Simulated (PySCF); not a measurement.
# C2H5AlFN: core binding energies at several levels of theory, part 4 of 4

PySCF 2.14.0. Atoms count from 0. Earlier steps stand in the parts before.

### 10 Core holes by ΔSCF: SCAN, non-relativistic

The job: settings as JSON, then the geometry in Å.

```
{"job": {"kind": "xps", "x2c": false}, "charge": 0, "multiplicity": 1}
C     -2.188940     0.135243    -0.182581
C     -0.750649     0.056597    -0.067146
N      0.394419    -0.011113     0.026257
Al     2.429150    -0.112933     0.187619
F      2.532556    -1.609756     0.959291
H     -2.530512     1.139297     0.107061
H     -2.651318    -0.608603     0.482208
H     -2.490591    -0.068186    -1.219879
H      2.688443     1.160584     1.113406
H      2.820975    -0.103834    -1.359230
```

Method: delta-SCF UKS SCAN, pcX-2 on the ionised atom, pcseg-1 elsewhere, non-relativistic.

Standard output:

```text
ground state, core basis on atom 0 (C), 130 functions
  cycle   1  E = -476.08149170  |g| = 6.80e-01
  cycle   2  E = -475.75271502  |g| = 1.50e+00
  cycle   3  E = -476.16322514  |g| = 2.06e-01
  cycle   4  E = -476.16939188  |g| = 1.36e-01
  cycle   5  E = -476.17329621  |g| = 3.46e-02
  cycle   6  E = -476.17354527  |g| = 5.60e-03
  cycle   7  E = -476.17355404  |g| = 1.17e-03
  cycle   8  E = -476.17355398  |g| = 4.98e-04
  E(ground) = -476.20335172 Eh
hole in C 1s of atom 0
  cycle   1  E = -464.83205150  |g| = 1.50e+00
  cycle   2  E = -449.80117683  |g| = 4.43e+00
  cycle   3  E = -464.87994788  |g| = 1.07e+00
  cycle   4  E = -465.16070395  |g| = 7.28e-01
  cycle   5  E = -465.08640234  |g| = 6.46e-01
  cycle   6  E = -465.37272359  |g| = 1.02e-01
  cycle   7  E = -465.37685789  |g| = 6.77e-02
  cycle   8  E = -465.37957639  |g| = 2.66e-02
  cycle   9  E = -465.38001508  |g| = 4.60e-03
  cycle  10  E = -465.38003471  |g| = 1.91e-03
  cycle  11  E = -465.38004308  |g| = 1.18e-03
  cycle  12  E = -465.38004804  |g| = 5.66e-04
  cycle  13  E = -465.38004867  |g| = 3.09e-04
  E(ion) = -465.40934112 Eh   <S^2> = 0.7689   hole on atom = 1.000   binding energy = 293.720 eV
ground state, core basis on atom 1 (C), 130 functions
  cycle   1  E = -476.17825029  |g| = 4.37e-02
  cycle   2  E = -476.17799826  |g| = 4.12e-02
  cycle   3  E = -476.17804208  |g| = 3.83e-02
  cycle   4  E = -476.17835040  |g| = 9.50e-03
  cycle   5  E = -476.17837193  |g| = 5.97e-04
  cycle   6  E = -476.17837101  |g| = 3.20e-04
  E(ground) = -476.21028644 Eh
hole in C 1s of atom 1
  cycle   1  E = -464.81538831  |g| = 1.50e+00
  cycle   2  E = -460.26754370  |g| = 2.66e+00
  cycle   3  E = -464.90731399  |g| = 9.16e-01
  cycle   4  E = -465.04124783  |g| = 8.45e-01
  cycle   5  E = -465.16258942  |g| = 5.32e-01
  cycle   6  E = -465.35889891  |g| = 1.34e-01
  cycle   7  E = -465.28343257  |g| = 3.22e-01
  cycle   8  E = -465.35900179  |g| = 1.48e-01
  cycle   9  E = -465.37867127  |g| = 4.59e-02
  cycle  10  E = -465.38070333  |g| = 1.66e-02
  cycle  11  E = -465.38095815  |g| = 6.94e-03
  cycle  12  E = -465.38100427  |g| = 3.47e-03
  cycle  13  E = -465.38102683  |g| = 1.37e-03
  cycle  14  E = -465.38103124  |g| = 6.82e-04
  cycle  15  E = -465.38103204  |g| = 3.62e-04
  E(ion) = -465.41181544 Eh   <S^2> = 0.9816   hole on atom = 1.000   binding energy = 293.841 eV
ground state, core basis on atom 2 (N), 130 functions
  cycle   1  E = -476.18932045  |g| = 4.72e-02
  cycle   2  E = -476.18905428  |g| = 4.08e-02
  cycle   3  E = -476.18894553  |g| = 4.57e-02
  cycle   4  E = -476.18939115  |g| = 7.44e-03
  cycle   5  E = -476.18940272  |g| = 1.26e-03
  cycle   6  E = -476.18940369  |g| = 3.76e-04
  E(ground) = -476.21782676 Eh
hole in N 1s of atom 2
  cycle   1  E = -460.53574790  |g| = 1.85e+00
  cycle   2  E = -455.83180372  |g| = 2.81e+00
  cycle   3  E = -460.42056621  |g| = 1.26e+00
  cycle   4  E = -461.12897004  |g| = 5.00e-01
  cycle   5  E = -461.20536832  |g| = 2.39e-01
  cycle   6  E = -461.22754698  |g| = 1.22e-01
  cycle   7  E = -461.24084106  |g| = 4.48e-02
  cycle   8  E = -461.24195477  |g| = 8.23e-03
  cycle   9  E = -461.24201925  |g| = 4.30e-03
  cycle  10  E = -461.24204808  |g| = 5.30e-03
  cycle  11  E = -461.24211363  |g| = 3.32e-03
  cycle  12  E = -461.24214876  |g| = 3.53e-03
  cycle  13  E = -461.24196983  |g| = 3.82e-03
  cycle  14  E = -461.24197419  |g| = 1.78e-03
  cycle  15  E = -461.24188530  |g| = 7.06e-03
  cycle  16  E = -461.24191731  |g| = 4.91e-03
  cycle  17  E = -461.24193079  |g| = 3.46e-03
  cycle  18  E = -461.24194205  |g| = 1.44e-03
  cycle  19  E = -461.24194146  |g| = 1.64e-03
  cycle  20  E = -461.24194250  |g| = 1.14e-03
  cycle  21  E = -461.24194323  |g| = 3.95e-04
  E(ion) = -461.27102956 Eh   <S^2> = 0.8190   hole on atom = 1.000   binding energy = 406.723 eV
ground state, core basis on atom 3 (Al), 141 functions
  cycle   1  E = -476.20990578  |g| = 4.27e-02
  cycle   2  E = -476.20997534  |g| = 3.09e-02
  cycle   3  E = -476.21004066  |g| = 2.13e-02
  cycle   4  E = -476.21012505  |g| = 9.09e-03
  cycle   5  E = -476.21014383  |g| = 1.97e-03
  cycle   6  E = -476.21014299  |g| = 4.60e-04
  E(ground) = -476.20453008 Eh
hole in Al 1s of atom 3
  cycle   1  E = -417.78158054  |g| = 3.95e+00
  cycle   2  E = -418.21523182  |g| = 1.86e+00
  cycle   3  E = -418.44175400  |g| = 8.70e-01
  cycle   4  E = -418.62754656  |g| = 5.57e-01
  cycle   5  E = -418.75000231  |g| = 1.81e-01
  cycle   6  E = -418.76164309  |g| = 5.72e-02
  cycle   7  E = -418.76290851  |g| = 1.54e-02
  cycle   8  E = -418.76302223  |g| = 4.23e-03
  cycle   9  E = -418.76303245  |g| = 9.11e-04
  cycle  10  E = -418.76303225  |g| = 2.80e-04
  E(ion) = -418.76112957 Eh   <S^2> = 0.7518   hole on atom = 1.000   binding energy = 1563.115 eV
hole in Al 2p of atom 3
  cycle   1  E = -472.99695188  |g| = 1.07e+00
  cycle   2  E = -473.03440975  |g| = 8.64e-01
  cycle   3  E = -473.15370008  |g| = 5.07e-01
  cycle   4  E = -473.25378939  |g| = 1.34e-01
  cycle   5  E = -473.25864188  |g| = 9.21e-02
  cycle   6  E = -473.26154924  |g| = 1.81e-02
  cycle   7  E = -473.26169830  |g| = 4.44e-03
  cycle   8  E = -473.26170769  |g| = 1.53e-03
  cycle   9  E = -473.26170826  |g| = 2.65e-04
  E(ion) = -473.26432756 Eh   <S^2> = 0.7512   hole on atom = 1.003   binding energy = 80.007 eV
  2p3/2 = 79.640 eV   2p1/2 = 80.139 eV
ground state, core basis on atom 4 (F), 130 functions
  cycle   1  E = -476.21262333  |g| = 6.50e-02
  cycle   2  E = -476.21218550  |g| = 6.58e-02
  cycle   3  E = -476.21258948  |g| = 3.62e-02
  cycle   4  E = -476.21272672  |g| = 2.03e-02
  cycle   5  E = -476.21281697  |g| = 1.35e-03
  cycle   6  E = -476.21281557  |g| = 7.57e-05
  E(ground) = -476.24617112 Eh
hole in F 1s of atom 4
  cycle   1  E = -449.98159728  |g| = 2.57e+00
  cycle   2  E = -450.05107372  |g| = 2.05e+00
  cycle   3  E = -450.83995489  |g| = 2.90e-01
  cycle   4  E = -450.79081909  |g| = 4.06e-01
  cycle   5  E = -450.86681844  |g| = 2.39e-02
  cycle   6  E = -450.86703563  |g| = 7.79e-03
  cycle   7  E = -450.86706574  |g| = 2.76e-03
  cycle   8  E = -450.86707072  |g| = 8.12e-04
  cycle   9  E = -450.86707031  |g| = 2.51e-04
  E(ion) = -450.90913511 Eh   <S^2> = 0.7565   hole on atom = 1.000   binding energy = 689.456 eV
```

Wall time 24 s (1 thread of Arm Neoverse V1, shared host); peak memory 0.5 GiB.

Binding energies by hole, beside the orbital energy of the ground state; the difference holds orbital relaxation and, for a density functional, its self-interaction error:

```
       hole  stands for                       environment  ΔSCF (eV; 2p as the shell's mean)  −ε (eV)   ⟨S²⟩
  C1s on C0          C0      methyl carbon α to a nitrile                             293.72    276.3  0.769
  C1s on C1          C1             nitrilium-type carbon                  293.84 (doubtful)    276.8  0.982
  N1s on N2          N2  donor nitrogen of a Lewis adduct                             406.72    387.8  0.819
Al1s on Al3         Al3     aluminium bonded to F, N, 2 H                            1563.11   1514.2  0.752
Al2p on Al3         Al3     aluminium bonded to F, N, 2 H                              79.81     69.7  0.751
  F1s on F4          F4             fluorine bonded to Al                             689.46    663.4  0.756
```

Doubtful: the ion did not converge, its hole moved, or its ⟨S²⟩ is well above 0.75.

With the spin-orbit splitting: Al3 2p3/2 79.64, 2p1/2 80.14 eV. The table gives each 2p level as the mean over the whole 2p shell (two parts 2p3/2, one part 2p1/2), which differs a little from the single hole in the log.

### 11 Outcome

What follows sums up all 4 parts.

| quantity | value |
| --- | --- |
| point group | C1 |
| rotational constants (main isotopes) | 12.27, 1.51, 1.39 GHz |
| C1s binding energies, SCAN/pcX-2 (standing for 1 of 2 atoms) | C0 293.82 eV |
| N1s binding energies, SCAN/pcX-2 | N2 406.93 eV |
| Al1s binding energies, SCAN/pcX-2 | Al3 1566.27 eV |
| Al2p binding energies, SCAN/pcX-2 | Al3 79.76 eV |
| F1s binding energies, SCAN/pcX-2 | F4 690.10 eV |
| C1s binding energies, B3LYP/pcX-2 (standing for 1 of 2 atoms) | C0 293.94 eV |
| N1s binding energies, B3LYP/pcX-2 | N2 407.06 eV |
| Al1s binding energies, B3LYP/pcX-2 | Al3 1565.21 eV |
| Al2p binding energies, B3LYP/pcX-2 | Al3 79.89 eV |
| F1s binding energies, B3LYP/pcX-2 | F4 689.85 eV |
| C1s binding energies, PBE0/pcX-2 (standing for 1 of 2 atoms) | C0 293.39 eV |
| N1s binding energies, PBE0/pcX-2 | N2 406.59 eV |
| Al1s binding energies, PBE0/pcX-2 | Al3 1564.33 eV |
| Al2p binding energies, PBE0/pcX-2 | Al3 79.56 eV |
| F1s binding energies, PBE0/pcX-2 | F4 689.17 eV |
| C1s binding energies, PBE/pcX-2 (standing for 1 of 2 atoms) | C0 292.83 eV |
| N1s binding energies, PBE/pcX-2 | N2 405.92 eV |
| Al1s binding energies, PBE/pcX-2 | Al3 1563.33 eV |
| Al2p binding energies, PBE/pcX-2 | Al3 79.30 eV |
| F1s binding energies, PBE/pcX-2 | F4 688.98 eV |
| C1s binding energies, HF/pcX-2 (standing for 1 of 2 atoms) | C0 294.03 eV |
| Al1s binding energies, HF/pcX-2 | Al3 1566.89 eV |
| Al2p binding energies, HF/pcX-2 | Al3 79.10 eV |
| F1s binding energies, HF/pcX-2 | F4 689.21 eV |
| C1s binding energies, SCAN/pcX-1 (standing for 1 of 2 atoms) | C0 293.84 eV |
| N1s binding energies, SCAN/pcX-1 | N2 407.04 eV |
| Al1s binding energies, SCAN/pcX-1 | Al3 1566.42 eV |
| Al2p binding energies, SCAN/pcX-1 | Al3 79.98 eV |
| F1s binding energies, SCAN/pcX-1 | F4 690.21 eV |
| C1s binding energies, SCAN/def2-TZVP (standing for 1 of 2 atoms) | C0 294.20 eV |
| N1s binding energies, SCAN/def2-TZVP | N2 407.51 eV |
| Al1s binding energies, SCAN/def2-TZVP | Al3 1569.18 eV |
| Al2p binding energies, SCAN/def2-TZVP | Al3 80.16 eV |
| F1s binding energies, SCAN/def2-TZVP | F4 690.86 eV |
| C1s binding energies, SCAN/pcX-2, non-relativistic (standing for 1 of 2 atoms) | C0 293.72 eV |
| N1s binding energies, SCAN/pcX-2, non-relativistic | N2 406.72 eV |
| Al1s binding energies, SCAN/pcX-2, non-relativistic | Al3 1563.11 eV |
| Al2p binding energies, SCAN/pcX-2, non-relativistic | Al3 79.81 eV |
| F1s binding energies, SCAN/pcX-2, non-relativistic | F4 689.46 eV |

In words: Single values in the summary come from the first run of each kind that ended normally (SCAN/pcX-2), which need not be the best level. Over 9 steps the energy fell by 0.173 eV; of the close pairs, Al3–H9 changed most, 1.523 to 1.596 Å.
